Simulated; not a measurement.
**U-wB97M-V/def2-TZVPPD run of SiH (SMILES [SiH])**

Aim: the electronic atomisation energy of SiH at U-wB97M-V/def2-TZVPPD, from 3 runs. 

The results are computed with an electronic-structure code.

29 further runs of the same task are left out: 1 that didn't finish, 28 set aside as unsound or not needed.

## (1) The molecule

SiH: 2 atoms, total charge 0, spin state doublet. SMILES: `[SiH]`. The coordinates come from a PBE0-D4/def2-TZVP relaxation.

Bond lengths: Si1–H2 1.532 Å.

## (2) A single-point energy at U-wB97M-V/def2-TZVPPD

Contents of input.yaml:

```yaml
crystal:
  periodic: [false, false, false]
  atoms:
    - {symbol: Si, position_ang: [0.000000, 0.000000, -0.007580]}
    - {symbol: H, position_ang: [-0.000000, -0.000000, 1.524140]}
basis:
  gaussian: {orbitals: def2-TZVPPD.json}
magnetization: {spin_polarized: true, initial_magnetization: 1}
hamiltonian: {xc: {name: wB97M-V}}
accuracy: high
output: {orbitals: {seedname: orbitals}}
```

The basis set def2-TZVPPD is read from a file made from the Basis Set Exchange's data (not shown).

Started as:

```
dft run input.yaml --threads 1 --pin off --max-ram 3480MiB --events-out events.jsonl --progress --plain --runs-dir runs
```

Log:

```text
Warning: RAYON_NUM_THREADS=1 ignored (pool sized by the plan → 1); use --threads N
Functional definition: wB97M-V
  name "wB97M-V"
  parameter omega = 0.3/bohr
  parameter cx = 0.15
  parameter cx01 = 1.007
  parameter cx10 = 0.259
  parameter css00 = 0.443
  parameter css04 = -1.437
  parameter css10 = -4.535
  parameter css20 = -3.390
  parameter css43 = 4.278
  parameter cos00 = 1.000
  parameter cos10 = 1.358
  parameter cos20 = 2.924
  parameter cos21 = -8.812
  parameter cos60 = -1.390
  parameter cos61 = 9.142
  parameter b = 6.0
  parameter c = 0.01
  gx(w, u) = 1 - cx + cx01*u + cx10*w
  gss(w, u) = css00 + css04*u^4 + css10*w + css20*w^2 + css43*w^4*u^3
  gos(w, u) = cos00 + cos10*w + (cos20 + cos21*u)*w^2 + (cos60 + cos61*u)*w^6
  exchange = spin_sum(e_x_unif_sr(omega)*gx(b97_w, b97_u_x)) + cx*exact_x_sr(omega) + exact_x_lr(omega)
  correlation = spin_sum(e_c_pw_mod_same_spin*gss(b97_w, b97_u_same))
      + integral(e_c_pw_mod_opposite_spin*gos(b97_w_opposite, b97_u_opposite)) + vv10(b, c)
821 factors; integrals over basis functions are off by at most 3.9e-9 eV
236 factors; integrals over basis functions are off by at most 1.6e-9 eV
mean field evaluation 1: about -7890.1793 eV, gradient 4.7e0 eV
mean field evaluation 2: about -7890.3569 eV, gradient 1.2e0 eV
mean field evaluation 4: about -7890.3707 eV, gradient 3.9e-1 eV
mean field evaluation 8: about -7890.3723 eV, gradient 9.7e-3 eV
mean field evaluation 16: about -7890.3723 eV, gradient 8.3e-6 eV
mean field -7890.37231039 eV, -289.9658341203 hartree, gradient 5.3e-8 eV, S^2 0.752092; 0 other end points of the search recorded, 0 dependent functions left out
reference -7890.37231324 eV, -289.9658342250 hartree; 8, 7 occupied and 57, 58 virtual orbitals, 821 factors
Total energy: -7890.37231324 eV, -289.9658342250 hartree
```

Wall time 12 s (1 thread of Arm Neoverse V2, shared host); peak memory 0.34 GiB.

## (3) The H atom at the same level

Contents of job.yaml:

```yaml
basis:
  gaussian:
    orbitals: def2-TZVPPD.json
crystal:
  periodic: [false, false, false]
  atoms:
    - {symbol: H, position_ang: [0.000000, 0.000000, 0.000000]}
magnetization:
  spin_polarized: true
  initial_magnetization: 1
hamiltonian:
  xc: {name: wB97M-V}
accuracy: high
```

The basis set def2-TZVPPD is read from a file made from the Basis Set Exchange's data (not shown).

Run the same way, it converges to -0.49411 Eh (log not shown).

## (4) The Si atom

Contents of molecule.yaml:

```yaml
crystal:
  periodic: [false, false, false]
  atoms:
    - {symbol: Si, position_ang: [0.000000, 0.000000, 0.000000]}
basis:
  gaussian: {orbitals: def2-TZVPPD.json}
magnetization: {spin_polarized: true, initial_magnetization: 2}
hamiltonian: {xc: {name: wB97M-V}}
accuracy: high
```

The basis set def2-TZVPPD is read from a file made from the Basis Set Exchange's data (not shown).

Run the same way, it converges to -289.35273 Eh (log not shown).

## (5) What came out

Level: U-wB97M-V/def2-TZVPPD.

| quantity | value |
| --- | --- |
| molecule: total energy | -289.96583 Eh |
| molecule: HOMO energy (highest over α and β) | -7.14 eV |
| molecule: LUMO energy (lowest over α and β) | -1.19 eV |
| molecule: ⟨S²⟩ | 0.752 |
| H atom: total energy | -0.49411 Eh |
| H atom: ⟨S²⟩ | 0.750 |
| Si atom: total energy | -289.35273 Eh |
| Si atom: ⟨S²⟩ | 2.002 |
| electronic atomisation energy | 3.238 eV |

**Reading.** Taking the molecule apart into free atoms costs 3.24 eV (312 kJ/mol), before zero-point energy and without spin-orbit coupling.
